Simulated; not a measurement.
# BeS4: one candidate of a structure search, part 3 of 3

Aim: relax a trial structure of BeS4 and see where it ends.

DFT PBE, scalar-relativistic, plane waves, PAW. Earlier steps stand in the parts before.

## 4. Final relaxation

The end of the coarse run is made exact in the group found at a tolerance of 0.06 Å and reduced to its primitive cell.

input.yaml

```yaml
crystal:
  lattice:
    - [-2.7941984709, 2.7941984709, 2.7941984709]
    - [2.7941984709, -2.7941984709, 2.7941984709]
    - [2.7941984709, 2.7941984709, -2.7941984709]
  atoms:
    - { symbol: Be, position: [0.0, 0.0, 0.0] }
    - { symbol: S, position: [0.4261550754, 0.4261550754, 0.4261550754] }
    - { symbol: S, position: [0.5738449246, 0.0, 0.0] }
    - { symbol: S, position: [0.0, 0.0, 0.5738449246] }
    - { symbol: S, position: [0.0, 0.5738449246, 0.0] }
basis:
  ecutwfc: 420
kpoints:
  mp_grid: { grid: [10, 10, 10] }
hamiltonian:
  xc: pbe
scf:
  occupations: { method: gaussian, width: 0.1 }
output:
  forces: true
  stress: true
  eigenvalues: true
relax:
  adjacent_minimum: "off"
  f_tol: 0.01
  max_steps: 80
  cell: { stress_tol: 0.05 }
```

The run is started by

```bash
$ dft run input.yaml --threads 1 --pin off --max-ram 2560MiB --backend cpu --events-out ev --progress --plain --runs-dir out
```

Log:

```text
Warning: RAYON_NUM_THREADS=1 ignored (pool sized by the plan → 1); use --threads N
Engine: dft, x86_64-unknown-linux-gnu
Pseudopotentials: kind: paw
Pseudopotential: Be, paw, valence charge 2, recommended cutoff 420 eV (normal), Be.paw
Pseudopotential: S, paw, valence charge 6, recommended cutoff 420 eV (normal), S.paw
Functional definition: PBE
  parameter kappa = 0.804
  parameter beta = 0.06672455060314922
  exchange = pbe_x(kappa = kappa, mu = beta*pi^2/3)
  correlation = pbe_c(beta = beta)
Crystal: 5 atoms, lattice volume = 87.263 Å³
Basis set: ecut = 420 eV, 1721 PW (Γ), exchange–correlation on 72×72×72 points (8 copies of the dense FFT grid, shifted against one another)
Bands: 18, of which v1, the nominal top of the filled ones, is band 13 counted from 1 (12 counted from 0)
Symmetry: 24 space group operations
Space group: I-43m (ITA 217), of the structure as read, at distance tolerance 4.4e-5 Å
k-points: 47 of 1000 (time reversal used)
Non-local potential: Be, projectors of the file, l = 0: 2, l = 1: 2, l = 2: 1
Non-local potential: S, projectors of the file, l = 0: 2, l = 1: 2, l = 2: 2
PAW form: soft (Blöchl's): semilocal exchange-correlation on the pseudo side does not see the compensation charge
PAW one-centre angular grid: Be, 110 points (default); XC on 64 Gauss nodes
PAW one-centre angular grid: S, 110 points (default); XC on 64 Gauss nodes
Initial density: superposition of atomic densities (neutral atoms: chi_scale 0, normalization atom), corrected by the library's trained network
Initial wavefunctions: pseudopotential atomic-orbital guess
Functional: x = pbe(κ = 0.804, μ = 0.2195149727645171), c = pbe(β = 0.06672455060314922)
SCF iter   1: F=—  HF=-3698.255410 eV  |F-HF|=—  |Δ(HF+E_count)|=         —  Δρ=2.80e-3  dr2=3.44e-3  ethr=1.77e-3  ⟨swp⟩=8.3  Hψ=5415  notcnv=0
preconditioner: auto → Kerker (q_TF=auto, 2.230 Å⁻¹)  [metal: Δε(μ)=0.002 eV  Ē_g=8.701 eV  σ=0.100 eV  W_gap=0.01  n_scr=12 (ndim 8)  ℏωp=20.3 eV  f_vac=0.000  D(μ)=4.63/eV (n_scr^D=42)]
SCF iter   2: F=—  HF=-3698.256305 eV  |F-HF|=—  |Δ(HF+E_count)|=   8.95e-4  Δρ=1.65e-3  dr2=1.23e-3  ethr=1.32e-5  ⟨swp⟩=1.8  Hψ=1457  notcnv=0
SCF iter   3: F=—  HF=-3698.256984 eV  |F-HF|=—  |Δ(HF+E_count)|=   6.79e-4  Δρ=1.64e-4  dr2=2.41e-5  ethr=4.73e-6  ⟨swp⟩=2.4  Hψ=1408  notcnv=0
SCF iter   4: F=—  HF=-3698.256984 eV  |F-HF|=—  |Δ(HF+E_count)|=   5.20e-7  Δρ=5.95e-5  dr2=3.80e-6  ethr=9.26e-8  ⟨swp⟩=2.1  Hψ=1402  notcnv=0
SCF iter   5: F=—  HF=-3698.256987 eV  |F-HF|=—  |Δ(HF+E_count)|=   3.05e-6  Δρ=1.33e-5  dr2=2.10e-7  ethr=1.46e-8  ⟨swp⟩=2.3  Hψ=1395  notcnv=0
SCF iter   6: F=-3698.256987 eV  HF=-3698.256987 eV  |F-HF|=7.22e-9  |Δ(HF+E_count)|=   1.50e-7  Δρ=3.12e-6  dr2=1.38e-8  ethr=3.85e-10  ⟨swp⟩=6.7  Hψ=3743  notcnv=0
SCF 1 converged in 6 iterations: F = -3698.256987 eV  dr2 = 1.38e-8
relax step   1: F+E_penalty+E_count = -3698.25698707 eV  Δ(F+E_penalty+E_count) = +0.000e0 eV  max|allowed force component| = 1.120e-1 eV/Å  Δτ_max = 0.0000 Å  P = -0.179 GPa  Ω = 87.263 Å³  (6 SCF iters, dr2 threshold 1.00e-7 eV, accepted)
Crystal: 5 atoms, lattice volume = 85.611 Å³
Initial density: handed on by an earlier stage of this run
Initial wavefunctions: those handed on with the density
iter 1 solved again at ethr=1.16e-5 eV; its pass at ethr=3.10e-3 eV (dr2=3.02e-3 eV) is discarded
SCF iter   1: F=—  HF=-3698.271794 eV  |F-HF|=—  |Δ(HF+E_count)|=         —  Δρ=1.90e-3  dr2=2.92e-3  ethr=1.16e-5  ⟨swp⟩=1.2  Hψ=5383  notcnv=0
preconditioner: auto → Kerker (q_TF=auto, 2.237 Å⁻¹)  [metal: Δε(μ)=0.015 eV  Ē_g=8.757 eV  σ=0.100 eV  W_gap=0.08  n_scr=12 (ndim 8)  ℏωp=20.5 eV  f_vac=0.000  D(μ)=4.92/eV (n_scr^D=54)]
SCF iter   2: F=—  HF=-3698.271165 eV  |F-HF|=—  |Δ(HF+E_count)|=   6.29e-4  Δρ=1.03e-3  dr2=8.90e-4  ethr=1.12e-5  ⟨swp⟩=1.0  Hψ=846  notcnv=0
SCF iter   3: F=—  HF=-3698.270917 eV  |F-HF|=—  |Δ(HF+E_count)|=   2.48e-4  Δρ=1.02e-4  dr2=1.04e-5  ethr=3.42e-6  ⟨swp⟩=2.2  Hψ=1320  notcnv=0
SCF iter   4: F=—  HF=-3698.270913 eV  |F-HF|=—  |Δ(HF+E_count)|=   4.00e-6  Δρ=2.99e-5  dr2=9.77e-7  ethr=4.02e-8  ⟨swp⟩=2.2  Hψ=1448  notcnv=0
iter 5 did not close the SCF: its close was put off for the readings that it lacked (scf_convergence_deferred on its scf_iter line)
SCF iter   5: F=-3698.270914 eV  HF=-3698.270914 eV  |F-HF|=1.02e-7  |Δ(HF+E_count)|=   9.55e-7  Δρ=8.45e-6  dr2=1.06e-7  ethr=3.76e-9  ⟨swp⟩=2.1  Hψ=1327  notcnv=0
SCF iter   6: F=-3698.270914 eV  HF=-3698.270914 eV  |F-HF|=1.60e-9  |Δ(HF+E_count)|=   1.31e-7  Δρ=1.85e-6  dr2=3.12e-9  ethr=4.08e-10  ⟨swp⟩=2.1  Hψ=3141  notcnv=0
SCF 2 converged in 6 iterations: F = -3698.270914 eV  dr2 = 3.12e-9
relax step   2: F+E_penalty+E_count = -3698.27091378 eV  Δ(F+E_penalty+E_count) = -1.393e-2 eV  max|allowed force component| = 1.086e-1 eV/Å  Δτ_max = 0.0215 Å  P = +0.639 GPa  Ω = 85.611 Å³  energy of the carried Pulay correction = +7.030e-5 eV  (6 SCF iters, dr2 threshold 5.00e-7 eV, accepted)
Crystal: 5 atoms, lattice volume = 84.361 Å³
Basis set: ecut = 420 eV, 1601 PW (Γ), exchange–correlation on 72×72×72 points (8 copies of the dense FFT grid, shifted against one another)
iter 1 solved again at ethr=7.85e-4 eV; its pass at ethr=3.10e-3 eV (dr2=2.04e-1 eV) is discarded
SCF iter   1: F=—  HF=-3698.385460 eV  |F-HF|=—  |Δ(HF+E_count)|=         —  Δρ=1.21e-2  dr2=1.85e-1  ethr=7.85e-4  ⟨swp⟩=1.0  Hψ=5554  notcnv=0
preconditioner: auto → Kerker (q_TF=auto, 2.242 Å⁻¹)  [metal: Δε(μ)=0.028 eV  Ē_g=8.762 eV  σ=0.100 eV  W_gap=0.15  n_scr=12 (ndim 8)  ℏωp=20.6 eV  f_vac=0.000  D(μ)=3.03/eV (n_scr^D=18)]
SCF iter   2: F=—  HF=-3698.345821 eV  |F-HF|=—  |Δ(HF+E_count)|=   3.96e-2  Δρ=6.91e-3  dr2=6.58e-2  ethr=7.13e-4  ⟨swp⟩=1.7  Hψ=909  notcnv=0
SCF iter   3: F=—  HF=-3698.324030 eV  |F-HF|=—  |Δ(HF+E_count)|=   2.18e-2  Δρ=7.53e-4  dr2=7.12e-4  ethr=2.53e-4  ⟨swp⟩=2.0  Hψ=1477  notcnv=0
SCF iter   4: F=—  HF=-3698.323814 eV  |F-HF|=—  |Δ(HF+E_count)|=   2.16e-4  Δρ=2.01e-4  dr2=3.77e-5  ethr=2.74e-6  ⟨swp⟩=2.6  Hψ=1462  notcnv=0
SCF iter   5: F=—  HF=-3698.323820 eV  |F-HF|=—  |Δ(HF+E_count)|=   6.25e-6  Δρ=4.89e-5  dr2=3.03e-6  ethr=1.45e-7  ⟨swp⟩=2.1  Hψ=1452  notcnv=0
SCF iter   6: F=-3698.323824 eV  HF=-3698.323824 eV  |F-HF|=2.67e-7  |Δ(HF+E_count)|=   3.21e-6  Δρ=1.28e-5  dr2=1.64e-7  ethr=1.92e-9  ⟨swp⟩=7.0  Hψ=4158  notcnv=0
SCF 3 converged in 6 iterations: F = -3698.323824 eV  dr2 = 1.64e-7
relax step   3: F+E_penalty+E_count = -3698.32382397 eV  Δ(F+E_penalty+E_count) = -5.291e-2 eV  max|allowed force component| = 2.011e-2 eV/Å  Δτ_max = 0.1096 Å  P = -0.080 GPa  Ω = 84.361 Å³  energy of the carried Pulay correction = +1.243e-4 eV  (6 SCF iters, dr2 threshold 5.00e-7 eV, accepted)
Crystal: 5 atoms, lattice volume = 84.617 Å³
iter 1 solved again at ethr=1.13e-5 eV; its pass at ethr=3.10e-3 eV (dr2=2.95e-3 eV) is discarded
SCF iter   1: F=—  HF=-3698.324492 eV  |F-HF|=—  |Δ(HF+E_count)|=         —  Δρ=1.70e-3  dr2=3.16e-3  ethr=1.13e-5  ⟨swp⟩=2.3  Hψ=4909  notcnv=0
preconditioner: auto → Kerker (q_TF=auto, 2.241 Å⁻¹)  [metal: Δε(μ)=0.027 eV  Ē_g=8.724 eV  σ=0.100 eV  W_gap=0.15  n_scr=12 (ndim 8)  ℏωp=20.6 eV  f_vac=0.000  D(μ)=2.96/eV (n_scr^D=18)]
SCF iter   2: F=—  HF=-3698.323857 eV  |F-HF|=—  |Δ(HF+E_count)|=   6.35e-4  Δρ=9.53e-4  dr2=1.05e-3  ethr=1.13e-5  ⟨swp⟩=1.0  Hψ=847  notcnv=0
SCF iter   3: F=—  HF=-3698.323533 eV  |F-HF|=—  |Δ(HF+E_count)|=   3.24e-4  Δρ=9.34e-5  dr2=1.09e-5  ethr=4.06e-6  ⟨swp⟩=2.2  Hψ=1238  notcnv=0
SCF iter   4: F=—  HF=-3698.323538 eV  |F-HF|=—  |Δ(HF+E_count)|=   5.09e-6  Δρ=2.54e-5  dr2=5.09e-7  ethr=4.19e-8  ⟨swp⟩=2.2  Hψ=1372  notcnv=0
SCF iter   5: F=—  HF=-3698.323538 eV  |F-HF|=—  |Δ(HF+E_count)|=   1.36e-8  Δρ=5.54e-6  dr2=4.27e-8  ethr=1.96e-9  ⟨swp⟩=2.1  Hψ=1456  notcnv=0
SCF iter   6: F=-3698.323538 eV  HF=-3698.323538 eV  |F-HF|=3.92e-9  |Δ(HF+E_count)|=   2.80e-8  Δρ=1.64e-6  dr2=3.20e-9  ethr=9.73e-11  ⟨swp⟩=4.6  Hψ=3171  notcnv=0
SCF 4 converged in 6 iterations: F = -3698.323538 eV  dr2 = 3.20e-9
relax step   4: F+E_penalty+E_count = -3698.32353766 eV  Δ(F+E_penalty+E_count) = +2.863e-4 eV  max|allowed force component| = 2.217e-2 eV/Å  Δτ_max = 0.0177 Å  P = -0.062 GPa  Ω = 84.617 Å³  energy of the carried Pulay correction = +1.132e-4 eV  (6 SCF iters, dr2 threshold 2.53e-8 eV, rejected (line search))
Crystal: 5 atoms, lattice volume = 84.372 Å³
iter 1 solved again at ethr=3.01e-6 eV; its pass at ethr=3.10e-3 eV (dr2=7.81e-4 eV) is discarded
SCF iter   1: F=—  HF=-3698.324586 eV  |F-HF|=—  |Δ(HF+E_count)|=         —  Δρ=8.87e-4  dr2=7.98e-4  ethr=3.01e-6  ⟨swp⟩=2.3  Hψ=4889  notcnv=0
preconditioner: auto → Kerker (q_TF=auto, 2.242 Å⁻¹)  [metal: Δε(μ)=0.010 eV  Ē_g=8.735 eV  σ=0.100 eV  W_gap=0.06  n_scr=12 (ndim 8)  ℏωp=20.6 eV  f_vac=0.000  D(μ)=2.88/eV (n_scr^D=18)]
SCF iter   2: F=—  HF=-3698.324429 eV  |F-HF|=—  |Δ(HF+E_count)|=   1.57e-4  Δρ=4.96e-4  dr2=2.63e-4  ethr=3.01e-6  ⟨swp⟩=1.0  Hψ=847  notcnv=0
SCF iter   3: F=—  HF=-3698.324349 eV  |F-HF|=—  |Δ(HF+E_count)|=   8.01e-5  Δρ=4.82e-5  dr2=3.20e-6  ethr=1.01e-6  ⟨swp⟩=2.2  Hψ=1221  notcnv=0
SCF iter   4: F=—  HF=-3698.324350 eV  |F-HF|=—  |Δ(HF+E_count)|=   6.58e-7  Δρ=1.42e-5  dr2=1.18e-7  ethr=1.23e-8  ⟨swp⟩=2.2  Hψ=1329  notcnv=0
SCF iter   5: F=—  HF=-3698.324353 eV  |F-HF|=—  |Δ(HF+E_count)|=   2.99e-6  Δρ=2.20e-6  dr2=6.32e-9  ethr=4.53e-10  ⟨swp⟩=2.2  Hψ=1451  notcnv=0
SCF iter   6: F=—  HF=-3698.324353 eV  |F-HF|=—  |Δ(HF+E_count)|=   1.80e-9  Δρ=6.89e-7  dr2=6.76e-10  ethr=2.43e-11  ⟨swp⟩=2.0  Hψ=1456  notcnv=0
SCF iter   7: F=-3698.324353 eV  HF=-3698.324353 eV  |F-HF|=2.82e-11  |Δ(HF+E_count)|=  6.28e-10  Δρ=1.18e-7  dr2=1.05e-11  ethr=1.00e-12  ⟨swp⟩=3.1  Hψ=3539  notcnv=0
SCF 5 converged in 7 iterations: F = -3698.324353 eV  dr2 = 1.05e-11
relax step   5: F+E_penalty+E_count = -3698.32435257 eV  Δ(F+E_penalty+E_count) = -5.286e-4 eV  max|allowed force component| = 6.300e-4 eV/Å  Δτ_max = 0.0080 Å  P = +0.015 GPa  Ω = 84.372 Å³  energy of the carried Pulay correction = +1.239e-4 eV  (7 SCF iters, accepted)
Basis set: ecut = 420 eV, 1601 PW (Γ), exchange–correlation on 64×64×64 points (8 copies of the dense FFT grid, shifted against one another)
Initial wavefunctions: pseudopotential atomic-orbital guess (no wavefunctions were taken with the density)
iter 1 solved again at ethr=4.29e-7 eV; its pass at ethr=3.10e-3 eV (dr2=1.11e-4 eV) is discarded
SCF iter   1: F=—  HF=-3698.324212 eV  |F-HF|=—  |Δ(HF+E_count)|=         —  Δρ=9.68e-6  dr2=9.95e-9  ethr=4.29e-7  ⟨swp⟩=3.1  Hψ=7253  notcnv=0
eigensolver tolerance schedule: the retry pair's looser diagonalisation over-reported the residual by 11193.58 of it (diagonalisation noise at an unbounded share of the residual, at the tolerance the schedule requests for it); recorded, not acted on — ethr = c·dr2/N_el stays at c = 1.0e-1
preconditioner: auto → Kerker (q_TF=auto, 2.242 Å⁻¹)  [metal: Δε(μ)=0.012 eV  Ē_g=8.733 eV  σ=0.100 eV  W_gap=0.07  n_scr=12 (ndim 8)  ℏωp=20.6 eV  f_vac=0.000  D(μ)=2.87/eV (n_scr^D=18)]
SCF iter   2: F=—  HF=-3698.324237 eV  |F-HF|=—  |Δ(HF+E_count)|=   2.45e-5  Δρ=5.11e-6  dr2=2.24e-9  ethr=3.83e-11  ⟨swp⟩=3.1  Hψ=1845  notcnv=0
SCF iter   3: F=—  HF=-3698.324237 eV  |F-HF|=—  |Δ(HF+E_count)|=   2.33e-8  Δρ=1.03e-6  dr2=1.01e-10  ethr=8.61e-12  ⟨swp⟩=2.0  Hψ=1451  notcnv=0
iter 4 did not close the SCF: its close was put off for the readings that it lacked (scf_convergence_deferred on its scf_iter line)
SCF iter   4: F=-3698.324237 eV  HF=-3698.324237 eV  |F-HF|=3.64e-12  |Δ(HF+E_count)|=  9.53e-10  Δρ=9.90e-8  dr2=4.63e-12  ethr=1.00e-12  ⟨swp⟩=2.3  Hψ=1484  notcnv=0
iter 5 did not close the SCF: its close was put off for the readings that it lacked (scf_convergence_deferred on its scf_iter line)
SCF iter   5: F=-3698.324237 eV  HF=-3698.324237 eV  |F-HF|=9.09e-13  |Δ(HF+E_count)|=  3.64e-12  Δρ=1.16e-8  dr2=9.14e-14  ethr=1.00e-12  ⟨swp⟩=1.0  Hψ=846  notcnv=0
iter 6 did not close the SCF: its close was put off for the readings that it lacked (scf_convergence_deferred on its scf_iter line)
SCF iter   6: F=-3698.324237 eV  HF=-3698.324237 eV  |F-HF|=1.36e-12  |Δ(HF+E_count)|=  1.82e-12  Δρ=6.08e-9  dr2=1.73e-14  ethr=1.00e-12  ⟨swp⟩=1.0  Hψ=846  notcnv=0
iter 7 did not close the SCF: its close was put off for the readings that it lacked (scf_convergence_deferred on its scf_iter line)
SCF iter   7: F=-3698.324237 eV  HF=-3698.324237 eV  |F-HF|=9.09e-13  |Δ(HF+E_count)|=  1.82e-12  Δρ=2.03e-9  dr2=2.08e-15  ethr=1.00e-12  ⟨swp⟩=1.0  Hψ=846  notcnv=0
SCF iter   8: F=-3698.324237 eV  HF=-3698.324237 eV  |F-HF|=9.09e-13  |Δ(HF+E_count)|=    0.00e0  Δρ=8.00e-10  dr2=2.95e-16  ethr=1.00e-12  ⟨swp⟩=1.0  Hψ=1880  notcnv=0
SCF 6 converged in 8 iterations: F = -3698.324237 eV  dr2 = 2.95e-16
relax step   6: F+E_penalty+E_count = -3698.32423693 eV  Δ(F+E_penalty+E_count) = +1.156e-4 eV  max|allowed force component| = 6.193e-4 eV/Å  Δτ_max = 0.0000 Å  P = +0.014 GPa  Ω = 84.372 Å³  stress off target by 1.43e-2 GPa  SCF on the basis re-selected at this cell (its energy is not comparable with the rows above)  (8 SCF iters)
basis re-selected at this cell: Δ(F+E_penalty+E_count) = +1.156e-4 eV, ΔP = -0.001 GPa vs the last step (what re-selecting the basis moved, of the pressure what is left beyond the Pulay correction that the steps carried, after the strain that the cell walked since its last selection, with what the two solves' SCF thresholds leave and, on support functions, any second-order correction that the steps lacked; it is no measure of the basis error at this ecutwfc). The dense FFT grid was sized anew with the basis: this SCF ran on 32×32×32 points, the steps before it on 36×36×36, so part of this shift can come from that change (see relax.cell in the input reference). This SCF's stress stands 1.43e-2 GPa from its target on what of the cell is left free (relax.cell.stress_tol is 5.00e-2 GPa) and its largest allowed force component is 6.19e-4 eV/Å (relax.f_tol is 1.00e-2 eV/Å): within both
SCF converged after 8 iterations
Free energy (F): -3698.324237 eV
Harris-Foulkes:  -3698.324237 eV  (|F-HF|=9.09e-13)
Internal energy: -3698.309877 eV  (E = F + TS)
E sigma→0 (E₀):  -3698.317057 eV
Entropy (-TS):   -0.014360 eV (-2.872 meV/atom)
Fermi energy:    6.709851 eV
--- Per-component energies (eV) ---
  E_band       = 13.122975
  E_kinetic    = 436.390749
  E_local      = -365.018981  (includes V_loc(G=0)·N_el)
  E_nonlocal   = 121.674568
  E_hartree    = 102.405007
  E_xc         = -403.001050
  E_vxc        = -363.841065  (∫ρ·V_xc dr)
  E_paw        = -2460.019403  (= ΣΔE_a)
  E_vpaw       = -20.892315  (= ΣTr[D̂ρ^β])
  E_aug_tail   = 0.000006  (compensation charges beyond the density's cutoff)
  E_ewald      = -1130.740773
  E_smearing   = -0.014360  (= −TS)
  E_closure    = 0.000000  (closes the sum)
  Σ components = -3698.324237   (vs F -3698.324237, Δ=0.00e0)
--- Forces (eV/Å), atoms counted from 1 ---
  atom   1  Be    -0.00000000    -0.00000000    -0.00000000
  atom   2  S      0.00061926     0.00061926     0.00061926
  atom   3  S      0.00061926    -0.00061926    -0.00061926
  atom   4  S     -0.00061926    -0.00061926     0.00061926
  atom   5  S     -0.00061926     0.00061926    -0.00061926
  max |Σ_I F_I| component: 5.20e-17 eV/Å
--- Stress (GPa, compression-positive) ---
        0.014268       0.000000       0.000000
        0.000000       0.014268       0.000000
        0.000000      -0.000000       0.014268
  P = ⅓ Tr σ = 0.0143 GPa (0.143 kbar)
--- Band table (eV; the first three rows and the last of 47) ---
  k-point 0: bands = ["-8.8583", "-4.7833", "-4.7833", "-4.7833", "0.7699", "0.7699", "0.7699", "2.3520", "2.3520", "2.3520", "5.1861", "7.3728", "7.3728", "7.3728", "8.3810", "8.3810", "11.3648", "11.3648"]
  k-point 1: bands = ["-8.7882", "-4.9355", "-4.8478", "-4.8141", "0.7711", "0.8026", "0.9480", "2.3728", "2.3835", "2.5346", "5.3295", "7.0131", "7.0703", "7.4102", "8.4465", "8.4667", "11.3399", "11.3768"]
  k-point 2: bands = ["-8.5799", "-5.3516", "-5.0022", "-4.8921", "0.7785", "0.8614", "1.4516", "2.4633", "2.5240", "3.0437", "5.6639", "6.2436", "6.3822", "7.5136", "8.3410", "8.4825", "10.9496", "11.5261"]
  k-point 46: bands = ["-6.7649", "-6.7649", "-6.7649", "-3.8064", "-0.5680", "0.4585", "0.4585", "3.4043", "3.4043", "3.4043", "7.0908", "7.0908", "7.0908", "8.6773", "8.6773", "8.6773", "11.4823", "11.4823"]
--- Relaxed structure (5 steps of the walk, 4 accepted, 1 SCFs on fresh bases) ---
  F+E_penalty+E_count = -3698.32423693 eV   max|allowed force component| = 6.193e-4 eV/Å   (the final SCF, on the basis selected at the relaxed cell)
  cell:  # Å, volume = 84.3719 Å³
    - [-2.762989296765695, 2.762989296765695, 2.762989296765695]
    - [2.762989296765695, -2.762989296765695, 2.762989296765695]
    - [2.762989296765695, 2.762989296765695, -2.762989296765695]
  atoms:
    - { symbol: Be, position: [3.414567439369953e-19, -6.829134878739909e-19, -9.002041431066238e-19] }
    - { symbol: S, position: [0.4515926317630531, 0.4515926317630531, 0.4515926317630531] }
    - { symbol: S, position: [0.548407368236947, 0.0, 0.0] }
    - { symbol: S, position: [0.0, 0.0, 0.548407368236947] }
    - { symbol: S, position: [0.0, 0.548407368236947, 0.0] }
```

Run time: 41 s. Hardware: 1 thread of Intel Xeon Platinum 8488C (Sapphire Rapids), shared host; peak memory 0.43 GiB.

The steps of the relaxation:

```
step  E - E(step 1) (eV/cell)  largest force component (eV/Å)  pressure (GPa)  volume (Å³)
   1                   0.0000                          0.1120           -0.18        87.26
   2                  -0.0139                          0.1086            0.64        85.61
   3                  -0.0668                          0.0201           -0.08        84.36
   4                  -0.0666                          0.0222           -0.06        84.62
   5                  -0.0674                          0.0006            0.01        84.37
   6                  -0.0672                          0.0006            0.01        84.37
```

Step 1 is the start. Step 6 repeats the geometry before it on a plane-wave basis chosen anew for that cell, so its energy need not be comparable with the rows above. Step 4 was tried and not accepted.

Lengths and angles in the start's conventional setting:

|  | before | after | change |
| --- | --- | --- | --- |
| a (Å) | 5.588 | 5.526 | -1.1 % |
| b (Å) | 5.588 | 5.526 | -1.1 % |
| c (Å) | 5.588 | 5.526 | -1.1 % |
| volume (Å³/atom) | 17.45 | 16.87 | -3.3 % |
| shortest distance (Å) | 2.062 | 2.161 | +4.8 % |
| space group (0.01 Å) | I-43m | I-43m | same |

The run keeps the 24 symmetry operations of the start, so it could not have lowered the symmetry.

## 5. Variant: ecutwfc 14.7 Ry, mixing.algorithm broyden, mixing.beta 0.7

input.yaml: that of step 4 with these lines changed.

```diff
@@ -12,3 +12,3 @@
 basis:
-  ecutwfc: 420
+  ecutwfc: "14.7 Ry"
 kpoints:
@@ -19,6 +19,7 @@
   occupations: { method: gaussian, width: 0.1 }
+  mixing: { algorithm: broyden, beta: 0.7 }
 output:
   forces: true
+  eigenvalues: true
   stress: true
-  eigenvalues: true
 relax:
```

The run is started by

```bash
$ dft run input.yaml --threads 1 --pin off --max-ram 2560MiB --backend cpu --events-out ev --progress --plain --runs-dir out
```

Log (excerpt; [...] marks lines left out):

```text
Warning: basis.ecutwfc = 200.00368890801178 eV is below the records' recommended 420 eV, and the density's cutoff is lower with it unless basis.ecutrho_ratio is high enough to keep the records' density cutoff: compare with a run at a higher cutoff
Warning: RAYON_NUM_THREADS=1 ignored (pool sized by the plan → 1); use --threads N
[...]
Pseudopotentials: kind: paw
Pseudopotential: Be, paw, valence charge 2, recommended cutoff 420 eV (normal), Be.paw
Pseudopotential: S, paw, valence charge 6, recommended cutoff 420 eV (normal), S.paw
Functional definition: PBE
[...]
  cell:  # Å, volume = 85.1738 Å³
    - [-2.771715494771637, 2.771715494771637, 2.771715494771637]
    - [2.771715494771637, -2.771715494771637, 2.771715494771637]
    - [2.771715494771637, 2.771715494771637, -2.771715494771637]
  atoms:
    - { symbol: Be, position: [-6.441115851538765e-19, -1.8469705694773816e-18, -7.837984349462838e-19] }
    - { symbol: S, position: [0.4493681466185211, 0.4493681466185211, 0.4493681466185211] }
    - { symbol: S, position: [0.550631853381479, 0.0, 0.0] }
    - { symbol: S, position: [0.0, 0.0, 0.550631853381479] }
    - { symbol: S, position: [0.0, 0.550631853381479, 0.0] }
```

Wall time 22 s (1 thread of Intel Xeon Platinum 8488C (Sapphire Rapids), shared host); peak memory 0.38 GiB.

| run | ending | energy change | pressure (GPa) | gap (eV) | force (eV/Å) | cycles | time |
| --- | --- | --- | --- | --- | --- | --- | --- |
| step 4 | converged | 0 | 0.0 | 0.00 | 0.00 | - | 41 s |
| variant | converged | +263.5 meV/atom | 0.0 | 0.00 | 0.00 | - | 22 s |

Changing the cutoff and mixing moves the energy by +263.5 meV/atom, and the final volume goes from 84.37 to 85.17 Å³. The lower cutoff gives the higher energy: the smaller basis describes the state less well. The log warns that the cutoff is under what these potentials recommend, so the shift is basis error. Cost: 22 s against 41 s. These settings are too coarse to quote as the system's properties.

## 6. Outcome

The summary covers parts 1 to 3. Changes of volume or cell count from the first structure of part 1.

| quantity | value |
| --- | --- |
| symmetry at the end (tolerance 0.05 Å) | space group I-43m (No. 217) |
| conventional cell | a = 5.526 Å, b = 5.526 Å, c = 5.526 Å, α = 90.00°, β = 90.00°, γ = 90.00° |
| volume | 16.87 Å³/atom |
| energy over the elements | +0.54 eV/atom |
| gap on the mesh | none (metal) |

What this shows: The space group I-43m (No. 217) is kept, and the volume per atom shrinks by 35.5 % from the first guess. The formation energy is positive, so the separate elements lie lower. No finished test with a distortion of lower symmetry is shown, so the end may be a saddle point. The final runs have no spin polarisation, so no magnetic state was tried and one may lie lower.
